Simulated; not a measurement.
# Li started in the widest void in perovskite SrZrO3, 41 atoms, charge +1

Aim: let the atoms about the defect relax, then read the frontier levels by PBEsol and HSE06.

All numbers are computed with an electronic-structure code (PAW, plane waves).

## 1. The starting cell

41 atoms (8 Sr, 8 Zr, 24 O, 1 Li); a = 8.260 Å, b = 8.260 Å, c = 8.260 Å, α = 90.00°, β = 90.00°, γ = 90.00°. All atoms were shaken off their sites by about 0.02 Å along each axis. Defect site 1: (0.500, 0.750, 0.500).

Steps to follow: (2) PBEsol relaxation at the single k point (¼, ¼, ¼), on 8 threads of Arm Neoverse-V1; (3) HSE06 single point at the single k point (¼, ¼, ¼), on 8 threads of Arm Neoverse-V1.

## 2. Relaxing the atoms with PBEsol

Input file in.yaml:

```yaml
crystal:
  lattice:
    - [8.260000, 0.000000, 0.000000]
    - [0.000000, 8.260000, 0.000000]
    - [0.000000, 0.000000, 8.260000]
  atoms:
    - { symbol: Sr, position: [0.000901, 0.000498, 0.002798] }
    - { symbol: Sr, position: [0.999858, 0.003451, 0.498268] }
    - { symbol: Sr, position: [0.998767, 0.502297, 0.998767] }
    - { symbol: Sr, position: [0.003729, 0.503362, 0.497075] }
    - { symbol: Sr, position: [0.504696, 0.001252, 0.996873] }
    - { symbol: Sr, position: [0.498568, 0.996874, 0.498519] }
    - { symbol: Sr, position: [0.499100, 0.496282, 0.003580] }
    - { symbol: Sr, position: [0.502510, 0.500031, 0.503302] }
    - { symbol: Zr, position: [0.249176, 0.252497, 0.249186] }
    - { symbol: Zr, position: [0.248852, 0.249614, 0.750413] }
    - { symbol: Zr, position: [0.252456, 0.753397, 0.248684] }
    - { symbol: Zr, position: [0.256789, 0.748264, 0.751908] }
    - { symbol: Zr, position: [0.752593, 0.247649, 0.251081] }
    - { symbol: Zr, position: [0.751907, 0.252577, 0.748637] }
    - { symbol: Zr, position: [0.748723, 0.749631, 0.251330] }
    - { symbol: Zr, position: [0.750773, 0.745904, 0.748920] }
    - { symbol: O, position: [0.249879, 0.247601, 0.002805] }
    - { symbol: O, position: [0.252092, 0.248576, 0.498669] }
    - { symbol: O, position: [0.250737, 0.749964, 0.004658] }
    - { symbol: O, position: [0.248382, 0.750479, 0.500013] }
    - { symbol: O, position: [0.744964, 0.249408, 0.000144] }
    - { symbol: O, position: [0.750862, 0.254022, 0.500804] }
    - { symbol: O, position: [0.750559, 0.755783, 0.005934] }
    - { symbol: O, position: [0.751452, 0.749087, 0.499687] }
    - { symbol: O, position: [0.002253, 0.253504, 0.246408] }
    - { symbol: O, position: [0.998629, 0.248125, 0.749463] }
    - { symbol: O, position: [0.002962, 0.748979, 0.252028] }
    - { symbol: O, position: [0.999712, 0.749213, 0.748439] }
    - { symbol: O, position: [0.494742, 0.251456, 0.250511] }
    - { symbol: O, position: [0.498569, 0.248012, 0.751712] }
    - { symbol: O, position: [0.499977, 0.748100, 0.247382] }
    - { symbol: O, position: [0.499777, 0.754609, 0.749812] }
    - { symbol: O, position: [0.248969, 0.001891, 0.249217] }
    - { symbol: O, position: [0.247363, 0.003818, 0.751698] }
    - { symbol: O, position: [0.253130, 0.496337, 0.248907] }
    - { symbol: O, position: [0.249939, 0.501361, 0.751971] }
    - { symbol: O, position: [0.744132, 0.005590, 0.250420] }
    - { symbol: O, position: [0.748055, 0.996364, 0.747823] }
    - { symbol: O, position: [0.751772, 0.495279, 0.250530] }
    - { symbol: O, position: [0.748834, 0.503029, 0.749083] }
    - { symbol: Li, position: [0.500110, 0.752572, 0.501200] }
  symmetry: { detect: false }
kpoints:
  mp_grid: { grid: [1, 1, 1], shift: [0.25, 0.25, 0.25] }
hamiltonian:
  xc: pbesol
total_charge: 1
scf:
  occupations: { method: fermi_dirac, width: 0.01 }
relax:
  f_tol: 0.03
  max_steps: 80
  escape_saddle: false
  adjacent_minimum: "off"
output:
  forces: true
  eigenvalues: true
  populations: true
  charged_corrections: { epsilon: 30 }
  write_density: true
  write_potential: true
  elf: true
  volumetric_format: npy
```

The run is started by

```
> dft run in.yaml --threads 8 --pin off --max-ram 17100MiB --runs-dir r --events-out ev --progress --plain
```

Standard output:

```text
Pseudopotentials: kind: paw
Functional definition: PBEsol
  exchange = pbesol_x
  correlation = pbesol_c
Crystal: 41 atoms, lattice volume = 563.560 Å³
Basis set: ecut = 420 eV, 11067 PW (Γ), exchange–correlation on 120×120×120 points (8 copies of the dense FFT grid, shifted against one another)
Bands: 202, of which v1, the nominal top of the filled ones, is band 161 counted from 1 (160 counted from 0)
Symmetry: 1 space group operations
k-points: 1
Non-local potential: Sr, projectors of the file, l = 0: 3, l = 1: 2, l = 2: 2
Non-local potential: Zr, projectors of the file, l = 0: 3, l = 1: 2, l = 2: 2, l = 3: 2
Non-local potential: O, projectors of the file, l = 0: 2, l = 1: 2, l = 2: 1
Non-local potential: Li, projectors of the file, l = 0: 3, l = 1: 2, l = 2: 1
PAW form: soft (Blöchl's): semilocal exchange-correlation on the pseudo side does not see the compensation charge
PAW frozen core: Sr, regenerated for the run's functional, and the local potential with it (the file was generated under x = pbe(κ = 0.804, μ = 0.2195149727645171), c = pbe(β = 0.06672455060314922))
PAW frozen core: Zr, regenerated for the run's functional, and the local potential with it (the file was generated under x = pbe(κ = 0.804, μ = 0.2195149727645171), c = pbe(β = 0.06672455060314922))
PAW frozen core: O, regenerated for the run's functional, and the local potential with it (the file was generated under x = pbe(κ = 0.804, μ = 0.2195149727645171), c = pbe(β = 0.06672455060314922))
PAW one-centre angular grid: Sr, 110 points (default); XC on 64 Gauss nodes
PAW one-centre angular grid: Zr, 590 points (default); XC on 64 Gauss nodes
PAW one-centre angular grid: O, 110 points (default); XC on 64 Gauss nodes
PAW one-centre angular grid: Li, 110 points (default); XC on 64 Gauss nodes
Initial density: superposition of atomic densities (neutral atoms scaled as one to the charged cell's electrons: chi_scale 0, normalization atom), corrected by the library's trained network
Initial wavefunctions: pseudopotential atomic-orbital guess
Functional: x = pbesol(κ = 0.804, μ = 0.12345679012345678), c = pbesol(β = 0.046)
SCF iter   1: F=—  HF=-74710.209917 eV  |F-HF|=—  |Δ(HF+E_count)|=         —  Δρ=1.18e-2  dr2=7.85e-1  ethr=1.77e-3  ⟨swp⟩=11.0  Hψ=1009  notcnv=0  defer=14
preconditioner: auto → Resta (q_TF=auto, 2.485 Å⁻¹)  ε∞=3.7  [insulator: Δε(μ)=3.514 eV  Ē_g=16.122 eV  σ=0.010 eV  W_gap=1.00  n_scr=146 (ndim 8)  ℏωp=26.5 eV  f_vac=0.002  D(μ)=0.00/eV (n_scr^D=0)  ε∞_Penn≈3.7]
SCF iter   2: F=—  HF=-74710.052441 eV  |F-HF|=—  |Δ(HF+E_count)|=   1.57e-1  Δρ=4.08e-3  dr2=6.31e-2  ethr=2.44e-4  ⟨swp⟩=3.0  Hψ=361  notcnv=0  defer=35
SCF iter   3: F=—  HF=-74710.039458 eV  |F-HF|=—  |Δ(HF+E_count)|=   1.30e-2  Δρ=1.13e-3  dr2=9.13e-3  ethr=1.96e-5  ⟨swp⟩=2.0  Hψ=293  notcnv=0  defer=35
SCF iter   4: F=—  HF=-74710.036635 eV  |F-HF|=—  |Δ(HF+E_count)|=   2.82e-3  Δρ=3.36e-4  dr2=5.23e-4  ethr=2.84e-6  ⟨swp⟩=3.0  Hψ=296  notcnv=0  defer=35
SCF iter   5: F=—  HF=-74710.036609 eV  |F-HF|=—  |Δ(HF+E_count)|=   2.52e-5  Δρ=2.18e-4  dr2=2.20e-4  ethr=1.62e-7  ⟨swp⟩=2.0  Hψ=287  notcnv=0  defer=35
SCF iter   6: F=-74710.036567 eV  HF=-74710.036570 eV  |F-HF|=2.77e-6  |Δ(HF+E_count)|=   3.96e-5  Δρ=4.44e-5  dr2=8.66e-6  ethr=6.99e-9  ⟨swp⟩=23.0  Hψ=2539  notcnv=0
SCF 1 converged in 6 iterations: F = -74710.036567 eV  dr2 = 8.66e-6
relax step   1: F+E_penalty+E_count = -74710.03656701 eV  Δ(F+E_penalty+E_count) = +0.000e0 eV  max|allowed force component| = 4.926e0 eV/Å  Δτ_max = 0.0000 Å  (6 SCF iters, dr2 threshold 2.25e-5 eV, accepted)
[... from here on, the SCF cycles and remarks between the steps are left out ...]
relax step   2: F+E_penalty+E_count = -74712.07223822 eV  Δ(F+E_penalty+E_count) = -2.036e0 eV  max|allowed force component| = 1.981e0 eV/Å  Δτ_max = 0.1985 Å  (6 SCF iters, dr2 threshold 1.00e-4 eV, accepted)
relax step   3: F+E_penalty+E_count = -74712.35336585 eV  Δ(F+E_penalty+E_count) = -2.811e-1 eV  max|allowed force component| = 1.432e0 eV/Å  Δτ_max = 0.0761 Å  (5 SCF iters, dr2 threshold 1.00e-4 eV, accepted)
relax step   4: F+E_penalty+E_count = -74712.98215929 eV  Δ(F+E_penalty+E_count) = -6.288e-1 eV  max|allowed force component| = 2.583e-1 eV/Å  Δτ_max = 0.1874 Å  (7 SCF iters, dr2 threshold 1.00e-4 eV, accepted)
relax step   5: F+E_penalty+E_count = -74713.51711046 eV  Δ(F+E_penalty+E_count) = -5.350e-1 eV  max|allowed force component| = 6.399e-1 eV/Å  Δτ_max = 0.2000 Å  (8 SCF iters, dr2 threshold 4.17e-6 eV, accepted)
relax step   6: F+E_penalty+E_count = -74713.98262880 eV  Δ(F+E_penalty+E_count) = -4.655e-1 eV  max|allowed force component| = 4.027e-1 eV/Å  Δτ_max = 0.2000 Å  (7 SCF iters, dr2 threshold 2.56e-5 eV, accepted)
relax step   7: F+E_penalty+E_count = -74714.24287682 eV  Δ(F+E_penalty+E_count) = -2.602e-1 eV  max|allowed force component| = 1.332e-1 eV/Å  Δτ_max = 0.2000 Å  (7 SCF iters, dr2 threshold 6.42e-5 eV, accepted)
relax step   8: F+E_penalty+E_count = -74714.30040078 eV  Δ(F+E_penalty+E_count) = -5.752e-2 eV  max|allowed force component| = 2.574e-1 eV/Å  Δτ_max = 0.2000 Å  (8 SCF iters, dr2 threshold 1.94e-6 eV, accepted)
relax step   9: F+E_penalty+E_count = -74714.35966728 eV  Δ(F+E_penalty+E_count) = -5.927e-2 eV  max|allowed force component| = 2.292e-1 eV/Å  Δτ_max = 0.1917 Å  (7 SCF iters, dr2 threshold 7.25e-6 eV, accepted)
relax step  10: F+E_penalty+E_count = -74714.37352968 eV  Δ(F+E_penalty+E_count) = -1.386e-2 eV  max|allowed force component| = 7.093e-2 eV/Å  Δτ_max = 0.0518 Å  (5 SCF iters, dr2 threshold 4.16e-5 eV, accepted)
relax step  11: F+E_penalty+E_count = -74714.37442416 eV  Δ(F+E_penalty+E_count) = -8.945e-4 eV  max|allowed force component| = 5.068e-3 eV/Å  Δτ_max = 0.0097 Å  (7 SCF iters, accepted)
SCF converged after 7 iterations
Free energy (F): -74714.374424 eV
Harris-Foulkes:  -74714.374424 eV  (|F-HF|=2.47e-9)
Internal energy: -74714.374424 eV  (E = F + TS)
E sigma→0 (E₀):  -74714.374424 eV
Fermi energy:    10.804671 eV
--- Per-component energies (eV) ---
  E_band       = -1413.559994
  E_kinetic    = 8855.429648
  E_local      = -17880.036389  (includes V_loc(G=0)·N_el)
  E_nonlocal   = 3363.186392
  E_hartree    = 5589.491069
  E_xc         = -4435.312163
  E_vxc        = -5097.694349  (∫ρ·V_xc dr)
  E_paw        = -48016.724087  (= ΣΔE_a)
  E_vpaw       = -1833.485250  (= ΣTr[D̂ρ^β])
  E_aug_tail   = 0.058796  (compensation charges beyond the density's cutoff)
  E_ewald      = -22193.715144
  E_core_change = 3.247453  (= ΣΔE_core)
  E_smearing   = -0.000000  (= −TS)
  E_closure    = 0.000000  (closes the sum)
  E_deformation_potential = 19.473324  (in the stress; not in F)
  Σ components = -74714.374424   (vs F -74714.374424, Δ=0.00e0)
--- Forces (eV/Å), atoms counted from 1 ---
  atom   1  Sr     0.00103578    -0.00084055    -0.00066355
  atom   2  Sr     0.00012519     0.00104480    -0.00025599
  atom   3  Sr    -0.00100596     0.00049459     0.00052570
  atom   4  Sr     0.00010291    -0.00055979     0.00051320
  atom   5  Sr    -0.00057312    -0.00033179     0.00066696
  atom   6  Sr    -0.00075726     0.00164146    -0.00158473
  atom   7  Sr     0.00015310     0.00069598    -0.00043603
  atom   8  Sr     0.00062195    -0.00210783     0.00152606
  atom   9  Zr    -0.00300932     0.00044649     0.00135563
  atom  10  Zr    -0.00127685    -0.00099402    -0.00193277
  atom  11  Zr     0.00238941    -0.00091996     0.00432883
  atom  12  Zr     0.00430146     0.00108008    -0.00469974
  atom  13  Zr     0.00082500    -0.00025118     0.00153478
  atom  14  Zr     0.00361765    -0.00182053    -0.00289564
  atom  15  Zr    -0.00432117    -0.00155528     0.00404779
  atom  16  Zr    -0.00252058     0.00115028    -0.00506765
  atom  17  O      0.00146891     0.00066543     0.00004152
  atom  18  O      0.00226678     0.00031484     0.00033754
  atom  19  O      0.00066447    -0.00020003    -0.00009150
  atom  20  O      0.00358190    -0.00229882     0.00180547
  atom  21  O     -0.00201544    -0.00036855     0.00022819
  atom  22  O     -0.00247540     0.00081435    -0.00051476
  atom  23  O     -0.00036960     0.00026183     0.00049633
  atom  24  O     -0.00376073     0.00201709    -0.00238850
  atom  25  O      0.00005520     0.00058138    -0.00053519
  atom  26  O      0.00047711    -0.00004271     0.00064947
  atom  27  O     -0.00036435    -0.00086058     0.00014228
  atom  28  O      0.00025603     0.00088917    -0.00015993
  atom  29  O      0.00018560    -0.00046854     0.00152003
  atom  30  O      0.00009936     0.00142250    -0.00091691
  atom  31  O      0.00284514     0.00054335     0.00027658
  atom  32  O     -0.00269683    -0.00137026     0.00062129
  atom  33  O      0.00093124    -0.00089256    -0.00016051
  atom  34  O     -0.00080845    -0.00020885     0.00071155
  atom  35  O      0.00228473     0.00023580    -0.00003944
  atom  36  O      0.00098454     0.00136373    -0.00037319
  atom  37  O     -0.00087747    -0.00117404     0.00025505
  atom  38  O     -0.00186396     0.00022485     0.00059388
  atom  39  O      0.00082028     0.00052735    -0.00031587
  atom  40  O     -0.00134170     0.00136918     0.00052489
  atom  41  Li    -0.00006054    -0.00052202     0.00032875
  max |Σ_I F_I| component: 4.96e-6 eV/Å
--- Charged-cell corrections in eV (Makov–Payne, q = +1.000 e, ε = 30.000) ---
  F (periodic)     = -74714.374424  (uncorrected; the corrections below are reported, never added to it)
  E_corr1          = +0.082438  (monopole, q²α_M/2εL)
  F Makov-Payne    = -74714.291987  (F + E_corr1; no measured alignment; for a localised charge, not one spread in a band: unchecked)
--- Band table (eV) ---
  k-point 0: bands = [... 149 lower levels ..., "8.1307", "8.1450", "8.2356", "8.2653", "8.3036", "8.3330", "8.4047", "8.4548", "8.5752", "8.6034", "8.6566", "8.6939", "12.9161", "12.9398", "13.0599", "13.1281", "13.2012", "13.2223", "13.7780", "13.8343", "13.8981", "13.9283", "14.0167", "14.1046", ... 29 higher levels ...]
--- Relaxed structure (11 steps of the walk, 11 accepted, 0 SCFs on fresh bases) ---
  F+E_penalty+E_count = -74714.37442416 eV   max|allowed force component| = 5.068e-3 eV/Å
  atoms:
    - { symbol: Sr, position: [-0.01311418051745404, -0.004786590439460717, -0.006222405166414024] }
    - { symbol: Sr, position: [0.9953191184431638, 0.00441968887774506, 0.48486025669252425] }
[... 3 atoms left out ...]
    - { symbol: Sr, position: [0.47835050288302033, 1.0442432696980801, 0.48272486135281695] }
[... 1 atom left out ...]
    - { symbol: Sr, position: [0.5220584573952851, 0.4566132821625613, 0.5177206998577895] }
[... 3 atoms left out ...]
    - { symbol: Zr, position: [0.25135614155412317, 0.7530071183931433, 0.7494388441492055] }
[... 2 atoms left out ...]
    - { symbol: Zr, position: [0.7489926501140979, 0.747828885987505, 0.25099343484487224] }
[... 4 atoms left out ...]
    - { symbol: O, position: [0.24964363659529037, 0.8002215001975018, 0.49801424540234535] }
[... 3 atoms left out ...]
    - { symbol: O, position: [0.7507183687714504, 0.7005837818182614, 0.5023989015713025] }
[... 6 atoms left out ...]
    - { symbol: O, position: [0.4977279427350964, 0.701100525922284, 0.2799495049550149] }
    - { symbol: O, position: [0.5026168735680834, 0.7997265064034957, 0.720434521268284] }
[... 8 atoms left out ...]
    - { symbol: Li, position: [0.5001054221194875, 0.7504286466226825, 0.5001879368211698] }
--- Löwdin populations: 41 sites ---
  site symbol       q [e]
     0     Sr      8.2558
     1     Sr      8.2579
     2     Sr      8.2558
     3     Sr      8.2579
     4     Sr      8.2563
     5     Sr      8.2299
     6     Sr      8.2563
     7     Sr      8.2299
     8     Zr     10.7696
     9     Zr     10.7683
    10     Zr     10.7517
    11     Zr     10.7502
    12     Zr     10.7683
    13     Zr     10.7697
    14     Zr     10.7502
    15     Zr     10.7517
    16      O      6.8306
    17      O      6.8928
    18      O      6.8452
    19      O      6.8652
    20      O      6.8306
    21      O      6.8928
    22      O      6.8452
    23      O      6.8651
    24      O      6.8347
    25      O      6.8347
    26      O      6.8502
    27      O      6.8503
    28      O      6.9031
    29      O      6.9031
    30      O      6.8844
    31      O      6.8844
    32      O      6.8710
    33      O      6.8651
    34      O      6.8576
    35      O      6.8598
    36      O      6.8598
    37      O      6.8576
    38      O      6.8651
    39      O      6.8710
    40     Li      2.3153
  spilling = 0.008962 (of n_electrons = 322.000000)
```

It took 56 s on 8 threads of Arm Neoverse-V1, shared host; peak memory 1 GiB.

The walk:

| accepted step | energy change (eV) | largest force component (eV/Å) | SCF cycles |
| --- | --- | --- | --- |
| 1 | 0.000 | 4.926 | 6 |
| 2 | -2.036 | 1.981 | 6 |
| 3 | -2.317 | 1.432 | 5 |
| 4 | -2.946 | 0.258 | 7 |
| 5 | -3.481 | 0.640 | 8 |
| 6 | -3.946 | 0.403 | 7 |
| 7 | -4.206 | 0.133 | 7 |
| 8 | -4.264 | 0.257 | 8 |
| 9 | -4.323 | 0.229 | 7 |
| 10 | -4.337 | 0.071 | 5 |
| 11 | -4.338 | 0.005 | 7 |

Largest shifts, less the median shift:

| atom | shift (Å) | dx | dy | dz |
| --- | --- | --- | --- | --- |
| O35 | 0.516 | -0.469 | 0.039 | 0.212 |
| O38 | 0.494 | 0.462 | 0.013 | -0.176 |
| O36 | 0.485 | 0.271 | 0.020 | -0.401 |
| O31 | 0.480 | -0.019 | -0.396 | 0.272 |
| O17 | 0.474 | 0.239 | 0.408 | -0.024 |
| O26 | 0.466 | 0.022 | 0.395 | 0.246 |
| O25 | 0.464 | -0.026 | -0.417 | -0.202 |
| O37 | 0.456 | -0.219 | -0.085 | 0.391 |

The shell about the placed atom Li41 (Å):

| atom | before (Å) | after (Å) | own shift (Å) |
| --- | --- | --- | --- |
| O31 | 2.097 | 1.864 | 0.473 |
| O32 | 2.054 | 1.864 | 0.445 |
| O20 | 2.079 | 2.109 | 0.411 |
| O24 | 2.076 | 2.111 | 0.401 |
| Sr6 | 2.018 | 2.438 | 0.445 |
| Sr8 | 2.086 | 2.438 | 0.411 |
| Zr12 | 2.886 | 2.909 | 0.063 |
| Zr15 | 2.912 | 2.909 | 0.015 |

Spacing of the frontier levels at the single k point (¼, ¼, ¼): 4.22 eV (8.694 to 12.916 eV).

Density in a lattice plane of the grid's cell (edges 8.26 and 8.26 Å, at 0.500 of the third edge), which holds Sr and O and Li.

Ten even steps from '0' (0.02 e/Å³) to '9' (8.77 e/Å³):
```
321000000001100000000012
100000000000000000000000
000002420000000000000000
000015851001210000000000
000002420003930002430000
000000000000200015851000
000000000000000002420000
100000000000000000000000
321000000000110000000012
122000000002332000000012
321000000012222100000012
110000000001222000000001
000000000000000000221000
000001100000000002673000
000026520000000002562000
000037620000000000110000
000012200001100000000000
110000000022220000000001
221000000122221000000012
121000000023320000000022
```
Columns run along the first of these edges and rows up along the second, over one cell in 24 and 20 even steps from the bottom left corner. Atoms in the plane (fractional): Sr at (1.00, 0.00), Sr at (0.01, 0.50), Sr at (0.48, 0.04), Sr at (0.52, 0.46), O at (0.22, 0.22), O at (0.25, 0.80), O at (0.78, 0.28), O at (0.75, 0.70), Li at (0.50, 0.75).

ELF in the same plane.

Values, 12 rows by 12 columns:
```
 0.86  0.54  0.23  0.66  0.23  0.31  0.62  0.15  0.02  0.03  0.03  0.76
 0.06  0.08  0.81  0.59  0.80  0.09  0.00  0.02  0.30  0.50  0.26  0.03
 0.01  0.17  0.77  0.72  0.77  0.07  0.93  0.07  0.77  0.72  0.78  0.18
 0.07  0.03  0.25  0.50  0.29  0.02 -0.01  0.09  0.80  0.60  0.81  0.08
 0.86  0.76  0.03  0.03  0.02  0.15  0.63  0.32  0.22  0.65  0.22  0.55
 0.01  0.84  0.08  0.03  0.03  0.78  0.63  0.83  0.17  0.03  0.04  0.85
 0.85  0.77  0.03  0.04  0.02  0.78  0.57  0.83  0.12  0.42  0.19  0.58
 0.09  0.05  0.55  0.65  0.21  0.09  0.61  0.28  0.43  0.79  0.83  0.16
 0.02  0.41  0.80  0.63  0.68  0.04  0.02  0.04  0.67  0.64  0.80  0.42
 0.09  0.15  0.83  0.79  0.43  0.29  0.62  0.10  0.20  0.65  0.54  0.05
 0.84  0.59  0.18  0.42  0.12  0.83  0.55  0.78  0.02  0.04  0.03  0.77
 0.01  0.85  0.04  0.03  0.16  0.84  0.64  0.78  0.03  0.03  0.08  0.84
```
Columns run along the first of these edges and rows up along the second, over one cell in 12 and 12 even steps from the bottom left corner. Atoms in the plane (fractional): Sr at (1.00, 0.00), Sr at (0.01, 0.50), Sr at (0.48, 0.04), Sr at (0.52, 0.46), O at (0.22, 0.22), O at (0.25, 0.80), O at (0.78, 0.28), O at (0.75, 0.70), Li at (0.50, 0.75).

Both are smooth fields of the valence electrons: close to the nuclei they are not physical.

The highest ELF values outside the cores: 0.84 in the shell around O, 0.6 Å from O; 0.82 beside O, off the lines to its neighbours, 0.7 Å from O.

[end of part 1 of 2]
